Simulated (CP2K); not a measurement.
# C9H12F3Os− (SMILES C=[CH][Os-]([CH]=C)([CH]=C)([CH]=C)[C](F)(F)F) at GFN1-xTB

Aim: the vertical ionisation energy of C9H12F3Os− at GFN1-xTB, from 2 runs. 

The results are computed with CP2K 2026.2.

2 further runs of the same task are left out: 2 that didn't finish.

### 1 The structure to begin with

C9H12F3Os−: 25 atoms, total charge -1, spin state singlet. SMILES: `C=[CH][Os-]([CH]=C)([CH]=C)([CH]=C)[C](F)(F)F`. Geometry: a GFN2-xTB relaxation, a rough one for these elements and not checked as a minimum. This is one conformer, not always the lowest.

Some bond lengths: Os1–C2 2.092 Å, C2–C3 1.329 Å, Os1–C7 2.099 Å, C7–F8 1.392 Å, C7–F9 1.391 Å, C7–F10 1.390 Å, Os1–C11 2.001 Å, C11–C12 1.323 Å, Os1–C16 2.001 Å, C16–C17 1.323 Å, Os1–C21 2.006 Å, C21–C22 1.324 Å, C2–H4 1.101 Å, C3–H5 1.082 Å, C3–H6 1.089 Å, C11–H13 1.106 Å. Some angles: Os1–C2–C3 129.2°, C2–Os1–C7 178.9°, C2–Os1–C11 85.6°, C2–Os1–C16 81.7°, C2–Os1–C21 87.1°, C7–Os1–C11 95.4°, C7–Os1–C16 97.4°, C7–Os1–C21 92.7°, C11–Os1–C16 120.5°, C11–Os1–C21 117.6°.

### 2 Energy and forces at GFN1-xTB

Contents of calc.inp:

```
&GLOBAL
  PROJECT calc
  RUN_TYPE ENERGY_FORCE
  PRINT_LEVEL MEDIUM
&END GLOBAL
&FORCE_EVAL
  METHOD QS
  &DFT
    CHARGE -1
    &QS
      METHOD XTB
      EPS_DEFAULT 1.0E-10
      &XTB
        GFN_TYPE 1
        CHECK_ATOMIC_CHARGES F
      &END XTB
    &END QS
    &POISSON
      PERIODIC NONE
      POISSON_SOLVER ANALYTIC
    &END POISSON
    # SCF settings
    &SCF
      SCF_GUESS ATOMIC
      EPS_SCF 1.0E-06
      MAX_SCF 40
      &OT
        MINIMIZER DIIS
        PRECONDITIONER FULL_ALL
      &END OT
      &OUTER_SCF
        EPS_SCF 1.0E-06
        MAX_SCF 10
      &END OUTER_SCF
    &END SCF
    &PRINT
      &MOMENTS
        PERIODIC F
        REFERENCE COM
        MAX_MOMENT 1
      &END MOMENTS
      &MO_CUBES
        NLUMO 3
        NHOMO -1
        WRITE_CUBE F
      &END MO_CUBES
      &HIRSHFELD OFF
      &END HIRSHFELD
    &END PRINT
  &END DFT
  &SUBSYS
    &CELL
      ABC 14.3 14.9 13.9
      PERIODIC NONE
    &END CELL
    &COORD
      Os    -0.254260    -0.040980     0.225700
      C      0.798240     0.064830    -1.579390
      C      2.090560     0.296090    -1.786130
      H      0.235190    -0.103640    -2.509940
      H      2.789430     0.471920    -0.979500
      H      2.543090     0.322540    -2.776820
      C     -1.317710    -0.184660     2.030120
      F     -0.508120    -0.262040     3.159510
      F     -2.110960    -1.320680     2.155220
      F     -2.201010     0.833970     2.366530
      C      0.718330     1.639000     0.713050
      C      0.437090     2.906550     0.458640
      H      1.545120     1.400480     1.407310
      H     -0.347440     3.187940    -0.231180
      H      0.974410     3.736040     0.906220
      C      0.666600    -1.814590     0.325430
      C      1.849670    -2.120340     0.833450
      H     -0.028060    -2.627510     0.045590
      H      2.572170    -1.357010     1.090700
      H      2.178100    -3.139950     1.006040
      C     -1.931440     0.139250    -0.859960
      C     -2.584850    -0.782940    -1.550040
      H     -2.381260     1.141660    -0.743830
      H     -2.176470    -1.773760    -1.704690
      H     -3.556430    -0.612160    -2.002060
    &END COORD
    &TOPOLOGY
      &CENTER_COORDINATES
      &END CENTER_COORDINATES
    &END TOPOLOGY
  &END SUBSYS
  &PRINT
    &FORCES ON
    &END FORCES
  &END PRINT
&END FORCE_EVAL
```

The run is started by

```sh
$ OMP_NUM_THREADS=1 cp2k.psmp -i calc.inp > calc.out 2>&1
```

Standard output:

```text
CP2K| version string:                                       CP2K version 2026.2
[...]
 GLOBAL| Method name                                                        CP2K
[...]
 GLOBAL| Run type                                                   ENERGY_FORCE
[...]
                             - Atoms:                                         25
[...]
                             - Spherical basis functions:                     81
[...]
 Number of electrons:                                                         78
[...]
     1 OT DIIS     0.15E+00    0.0     0.04355066       -44.0982134428 -4.41E+01
[...]
    16 OT DIIS     0.15E+00    0.0     0.00000053       -44.2763098337 -2.33E-10
  *** SCF run converged in    16 steps ***
[...]
 TB_DIPOLE| Moment [Debye]          1.16264774       0.15328311      -2.45851769
 TB_DIPOLE| Derivative [a.u.]       0.00000000       0.00000000       0.00000000
[...]
 ENERGY| Total FORCE_EVAL ( QS ) energy [hartree]            -44.276309833743461
 FORCES| Atomic forces [hartree/bohr]
 FORCES|   Atom     x               y               z               |f|
 FORCES|      1  4.15383302E-03  1.97408159E-03 -1.08315911E-02   1.17675270E-02
 FORCES|      2 -1.89172781E-03  1.97056058E-04 -1.22628184E-02   1.24094392E-02
 FORCES|      3  4.31534438E-03  5.41425208E-04 -1.10866165E-04   4.35058957E-03
 FORCES|      4 -2.59023102E-04 -2.37686059E-05  3.91110195E-04   4.69707460E-04
 FORCES|      5  3.01964488E-03  9.62996714E-04  1.53197158E-03   3.52030607E-03
 FORCES|      6 -6.88864488E-04 -3.29211655E-04 -4.84847222E-04   9.04428784E-04
 FORCES|      7 -1.07774115E-02 -3.15881479E-03  2.08445507E-02   2.36775422E-02
 FORCES|      8 -4.63058044E-03  6.62847110E-04 -6.93207073E-03   8.36272958E-03
 FORCES|      9  4.83112433E-03  6.92349983E-03 -1.23697304E-03   8.53256787E-03
 FORCES|     10  6.01437067E-03 -6.07138413E-03 -3.30989698E-03   9.16459371E-03
 FORCES|     11  4.06240995E-03  4.46183875E-03  1.16373645E-02   1.31087541E-02
 FORCES|     12 -1.73813048E-03 -2.51292102E-03 -4.18704722E-03   5.18336127E-03
 FORCES|     13 -3.99177529E-03 -2.30357035E-03 -3.21616252E-03   5.62000068E-03
[...]
```

Wall time 0.54 s (1 thread of Arm Neoverse V1, shared host); peak memory 0.16 GiB.

### 3 Doublet neutral C9H12F3Os

calc.inp: that of step 2 with these lines changed.

```diff
@@ -1,10 +1,6 @@
-&GLOBAL
-  PROJECT calc
-  RUN_TYPE ENERGY_FORCE
-  PRINT_LEVEL MEDIUM
-&END GLOBAL
 &FORCE_EVAL
-  METHOD QS
+  METHOD QUICKSTEP
   &DFT
-    CHARGE -1
+    MULTIPLICITY 2
+    UNRESTRICTED_KOHN_SHAM T
     &QS
@@ -21,3 +17,2 @@
     &END POISSON
-    # SCF settings
     &SCF
@@ -27,4 +22,4 @@
       &OT
-        MINIMIZER DIIS
-        PRECONDITIONER FULL_ALL
+        MINIMIZER CG
+        PRECONDITIONER FULL_SINGLE_INVERSE
       &END OT
@@ -92 +87,6 @@
 &END FORCE_EVAL
+&GLOBAL
+  PROJECT calc
+  RUN_TYPE ENERGY_FORCE
+  PRINT_LEVEL MEDIUM
+&END GLOBAL
```

The run is started by

```sh
$ OMP_NUM_THREADS=1 cp2k.psmp calc.inp > calc.out
```

Standard output:

```text
CP2K| version string:                                       CP2K version 2026.2
[...]
 GLOBAL| Method name                                                        CP2K
[...]
 GLOBAL| Run type                                                   ENERGY_FORCE
[...]
                             - Atoms:                                         25
[...]
                             - Spherical basis functions:                     81
[...]
 Number of electrons:                                                         39
[...]
     1 OT CG       0.80E-01    0.0     0.03164998       -43.7024442631 -4.37E+01
[...]
    19 OT CG       0.22E+00    0.0     0.00000064       -43.9384200094 -7.76E-10
  *** SCF run converged in    19 steps ***
[...]
 TB_DIPOLE| Moment [Debye]          2.72692296       0.62845804      -4.88600113
 TB_DIPOLE| Derivative [a.u.]       0.00000000       0.00000000       0.00000000
[...]
 ENERGY| Total FORCE_EVAL ( QS ) energy [hartree]            -43.938420009580156
 FORCES| Atomic forces [hartree/bohr]
 FORCES|   Atom     x               y               z               |f|
 FORCES|      1 -1.95814747E-03  2.71878881E-02 -1.83895872E-02   3.28814920E-02
 FORCES|      2  1.27386893E-03 -9.70410810E-03 -1.28023648E-02   1.61149930E-02
 FORCES|      3  6.38522889E-03  5.39971144E-04  1.62275835E-03   6.61029965E-03
 FORCES|      4 -1.14031674E-03 -2.34018997E-03  4.06008541E-03   4.82297677E-03
 FORCES|      5  3.28302282E-03 -2.24014703E-03  1.14869042E-03   4.13714724E-03
 FORCES|      6 -3.36909763E-03  3.56261015E-03  1.05344967E-03   5.01525335E-03
 FORCES|      7 -1.95637578E-02 -1.77231060E-02  4.64509205E-02   5.34278684E-02
 FORCES|      8 -6.59326507E-03  2.20143682E-03 -1.72470620E-02   1.85951235E-02
 FORCES|      9  1.07251995E-02  1.36709448E-02 -5.87220189E-03   1.83414119E-02
 FORCES|     10  1.65669888E-02 -1.18715006E-02 -1.36870017E-02   2.45505939E-02
 FORCES|     11  3.76761803E-03  5.05366079E-03  1.21999690E-02   1.37322131E-02
 FORCES|     12 -4.33178110E-03 -2.30073855E-03 -4.95885956E-03   6.97481279E-03
 FORCES|     13 -3.79937771E-03 -4.08695635E-03 -3.87235707E-03   6.79217436E-03
[...]
```

Wall time 2 s (1 thread of Arm Neoverse V1, shared host); peak memory 0.16 GiB.

### 4 Summary of results

Level: GFN1-xTB.

| quantity | value |
| --- | --- |
| singlet C9H12F3Os−: total energy | -44.27631 Eh |
| singlet C9H12F3Os−: HOMO energy | -6.78 eV |
| singlet C9H12F3Os−: dispersion energy | -39.49 kJ/mol |
| singlet C9H12F3Os−: largest force on an atom | 1.218 eV/Å |
| doublet neutral C9H12F3Os: total energy | -43.93842 Eh |
| doublet neutral C9H12F3Os: dipole moment (from atomic charges alone) | 5.63 D |
| doublet neutral C9H12F3Os: HOMO energy (highest over α and β) | -11.48 eV |
| doublet neutral C9H12F3Os: dispersion energy | -39.49 kJ/mol |
| doublet neutral C9H12F3Os: largest force on an atom | 2.747 eV/Å |
| vertical detachment energy (to the doublet neutral) | 9.194 eV |

What this shows: The vertical ionisation energy comes to 9.19 eV (212 kcal/mol). The largest force (singlet C9H12F3Os−) is 1.22 eV/Å: the shape isn't a stationary point for this species at this level. No empirical shift is applied, and without it xTB methods put this difference several eV too high. The dipole (doublet neutral C9H12F3Os) comes from point charges on the atoms alone, without atomic dipoles, so it is partial.
